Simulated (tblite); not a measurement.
**ZnAl2HF (SMILES [F][Al]1[AlH][Zn]1): levels of theory compared**

Aim: a comparison of 3 runs (GFN2-xTB, IPEA1-xTB, GFN1-xTB) of ZnAl2HF. 

Program for the calculation: tblite 0.8.0.

22 further runs of the same task are left out: 22 set aside as unsound or not needed.

## 1. The structure to begin with

The species is ZnAl2HF (5 atoms), meant as a singlet with charge 0. As SMILES, `[F][Al]1[AlH][Zn]1`. The F1–Al2 distance was set to 2.531 Å, away from the relaxed value. At this shape a bond of the SMILES string is far longer than usual.

Bond lengths: Al2–Zn4 2.693 Å, Al3–Zn4 2.662 Å, Al3–H5 1.707 Å. Angles: Al2–Zn4–Al3 61.6°, Zn4–Al3–H5 149.0°.

## 2. Energy and gradient at GFN2-xTB (run 1)

geom.xyz

```xyz
5

F     -0.988194    -2.979098     2.022060
Al    -0.922810    -1.005850     0.438880
Al     0.928000     0.867160    -0.330630
Zn    -1.529140     0.910680    -1.353640
H      2.490340     1.549380    -0.248960
```

job.py

```python
"""GFN2-xTB energy and gradient with ASE"""
import json
import numpy as np
from ase.io import read
from tblite.ase import TBLite
from ase.units import kcal, mol as mol_
from ase.units import Debye

molecule = read("geom.xyz")
start = molecule.get_positions()

molecule.calc = TBLite(method="GFN2-xTB", accuracy=0.1, verbosity=0)
print(f"E: {molecule.get_potential_energy() / (kcal / mol_):.6f} kcal/mol")
print(f"Dipole: {np.linalg.norm(molecule.get_dipole_moment()) / Debye:.4f} D")
for a, q in zip(molecule, molecule.get_charges()):
    print(f"{a.symbol}{a.index + 1} {q:+.4f}")
print("Forces (eV/angstrom):")
for a, F in zip(molecule, molecule.get_forces()):
    print(f"{a.symbol:<2} {F[0]:11.6f} {F[1]:11.6f} {F[2]:11.6f}")
json.dump(dict(energy=molecule.get_potential_energy(), forces=molecule.get_forces().tolist(), dipole=molecule.get_dipole_moment().tolist(), charges=molecule.get_charges().tolist(),
               symbols=molecule.get_chemical_symbols(), start=start.tolist(), final=molecule.positions.tolist()), open("results.json", "w"))
```

Command:

```
$ python job.py
```

Output:

```text
E: -4942.984858 kcal/mol
Dipole: 8.0958 D
F1 -0.4809
Al2 +0.3206
Al3 +0.2162
Zn4 +0.1310
H5 -0.1868
Forces (eV/angstrom):
F     0.036891    2.535684   -2.054166
Al    0.103216   -2.269204    1.895420
Al    0.235434   -0.078746    0.160742
Zn   -0.192932   -0.120442    0.018989
H    -0.182608   -0.067293   -0.020985
```

Wall time 0.78 s (1 thread of Intel Xeon at 2.70GHz, shared host).

## 3. Energy and forces at IPEA1-xTB (run 2)

input.xyz

```xyz
5

F     -0.988194    -2.979098     2.022060
Al    -0.922810    -1.005850     0.438880
Al     0.928000     0.867160    -0.330630
Zn    -1.529140     0.910680    -1.353640
H      2.490340     1.549380    -0.248960
```

script.py

```python
# IPEA1-xTB energy and gradient with ASE
import json
import numpy as np
from ase.io import read
from tblite.ase import TBLite
from ase.units import Hartree
from ase.units import Debye

atoms = read("input.xyz")
start = atoms.get_positions()

atoms.calc = TBLite(method="IPEA1-xTB", charge=0, accuracy=0.1, spin_polarization=1.0)
print(f"E: {atoms.get_potential_energy() / Hartree:.6f} Eh")
print(f"Dipole: {np.linalg.norm(atoms.get_dipole_moment()) / Debye:.4f} D")
print("Charges:", np.round(atoms.get_charges(), 4))
print("Forces (eV/angstrom):")
for a, F in zip(atoms, atoms.get_forces()):
    print(f"{a.symbol:<2} {F[0]:11.6f} {F[1]:11.6f} {F[2]:11.6f}")
json.dump(dict(energy=atoms.get_potential_energy(), forces=atoms.get_forces().tolist(), dipole=atoms.get_dipole_moment().tolist(), charges=atoms.get_charges().tolist(),
               symbols=atoms.get_chemical_symbols(), start=start.tolist(), final=atoms.positions.tolist()), open("results.json", "w"))
```

Command:

```
$ python script.py
```

Output:

```text
------------------------------------------------------------
  cycle        total energy    energy error   density error
------------------------------------------------------------
      1     -9.198928847752  -9.2026296E+00   2.9357264E-01
      2     -9.272664097625  -7.3735250E-02   1.6016367E-01
      3     -9.279337520018  -6.6734224E-03   4.4353949E-02
      4     -9.281905162850  -2.5676428E-03   2.0177834E-02
      5     -9.282340038018  -4.3487517E-04   2.1536874E-03
      6     -9.282342712138  -2.6741199E-06   5.2005783E-04
      7     -9.282343313474  -6.0133626E-07   2.8219500E-04
      8     -9.282343421570  -1.0809554E-07   1.3661047E-04
      9     -9.282343441809  -2.0238831E-08   6.9862790E-06
     10     -9.282343441898  -8.9682928E-11   3.4695830E-07
------------------------------------------------------------

 total:                                   0.008 sec
E: -9.282343 Eh
Dipole: 9.8830 D
Charges: [-0.5268  0.3273  0.2685  0.1277 -0.1967]
Forces (eV/angstrom):
F     0.151829    2.083490   -1.636876
Al   -0.228781   -1.882486    1.442080
Al    0.372868   -0.163041    0.281394
Zn   -0.428659   -0.120413   -0.074204
H     0.132743    0.082450   -0.012394
```

Run time: 0.92 s. Hardware: 1 thread of Intel Xeon at 2.70GHz, shared host.

## 4. Energy and gradient at GFN1-xTB (run 3)

calc.py

```python
import json
import numpy as np
from tblite.interface import Calculator

symbols = ["F", "Al", "Al", "Zn", "H"]
numbers = np.array([9, 13, 13, 30, 1])
positions = np.array([
    [-0.988194, -2.979098, 2.022060],
    [-0.922810, -1.005850, 0.438880],
    [0.928000, 0.867160, -0.330630],
    [-1.529140, 0.910680, -1.353640],
    [2.490340, 1.549380, -0.248960],
]) / 0.52917721

tb = Calculator("GFN1-xTB", numbers, positions, charge=0, uhf=0)
tb.set("verbosity", 0)
tb.set("accuracy", 0.1)
tb.add("spin-polarization", 1.0)
sp = tb.singlepoint()

print(f"total energy: {sp.get('energy'):.8f} Eh")
eps = np.atleast_2d(sp.get("orbital-energies")) * 27.211386
occ = np.atleast_2d(sp.get("orbital-occupations"))
filled = occ.sum(axis=0) if eps.shape[0] == 1 else occ[0]
homo = np.nonzero(filled > 0.5)[0].max()
print("  MO   occupation   energy/eV")
for i in range(max(0, homo - 4), min(eps.shape[1], homo + 5)):
    print(f"{i + 1:4d} {filled[i]:10.4f} {eps[0, i]:12.4f}")
mu = sp.get("dipole") * 2.541746
print(f"Dipole moment: {np.linalg.norm(mu):.4f} D, components " + " ".join(f"{c:.4f}" for c in mu))
q = sp.get("charges")
g = sp.get("gradient")
print("atom     charge      dE/dx        dE/dy        dE/dz   (Eh/bohr)")
for i, s in enumerate(symbols):
    print(f"{s:<2}{i + 1:<3} {q[i]:9.4f} {g[i, 0]:12.7f} {g[i, 1]:12.7f} {g[i, 2]:12.7f}")
print(f"gradient norm {np.linalg.norm(g):.6f} Eh/bohr")
out = {k: np.asarray(sp.get(k)).tolist() for k in ("energy", "gradient", "charges", "dipole", "orbital-energies", "orbital-occupations")}
out.update(symbols=symbols, positions=(positions * 0.529177210903).tolist())
json.dump(out, open("results.json", "w"))
```

Command:

```
$ python calc.py
```

Output:

```text
total energy: -9.10805750 Eh
  MO   occupation   energy/eV
   4     1.0000     -12.8529
   5     1.0000     -10.8327
   6     1.0000     -10.6424
   7     1.0000     -10.6372
   8     1.0000     -10.5476
   9     0.0000      -8.2417
  10     0.0000      -6.3798
  11     0.0000      -5.9346
  12     0.0000      -5.3366
Dipole moment: 9.6009 D, components -1.1603 7.1502 -6.3013
atom     charge      dE/dx        dE/dy        dE/dz   (Eh/bohr)
F 1     -0.5451   -0.0027582   -0.0420322    0.0331496
Al2      0.3941    0.0095172    0.0446661   -0.0325400
Al3      0.3151   -0.0026329    0.0029356   -0.0033688
Zn4      0.0896    0.0121441    0.0017317    0.0034664
H 5     -0.2537   -0.0162702   -0.0073011   -0.0007072
gradient norm 0.080781 Eh/bohr
```

Run time: 0.19 s. Hardware: 1 thread of Intel Xeon at 2.70GHz, shared host.

## 5. Overview of the runs

| run | level | spin polarization | energy (Eh) | dipole moment (D) | largest force (eV/Å) | wall time |
| --- | --- | --- | --- | --- | --- | --- |
| 1 | GFN2-xTB | – | -7.877148 | 8.10 | 3.264 | 0.78 s |
| 2 | IPEA1-xTB | 1 | -9.282343 | 9.88 | 2.654 | 0.92 s |
| 3 | GFN1-xTB | 1 | -9.108058 | 9.60 | 2.884 | 0.19 s |

## 6. Summary of results

```
                       quantity        value
            run 3: total energy  -9.10806 Eh
           run 3: dipole moment       9.60 D
             run 3: HOMO energy    -10.55 eV
             run 3: LUMO energy     -8.24 eV
           run 3: HOMO–LUMO gap      2.31 eV
run 3: largest force on an atom   2.884 eV/Å
```

What this shows: The dipole moment (its size) runs from 8.10 D (GFN2-xTB) to 9.88 D (IPEA1-xTB). Force-field and semi-empirical energies have zeros of their own, so their totals don't compare. All runs together took 1.9 s, the longest 0.92 s.
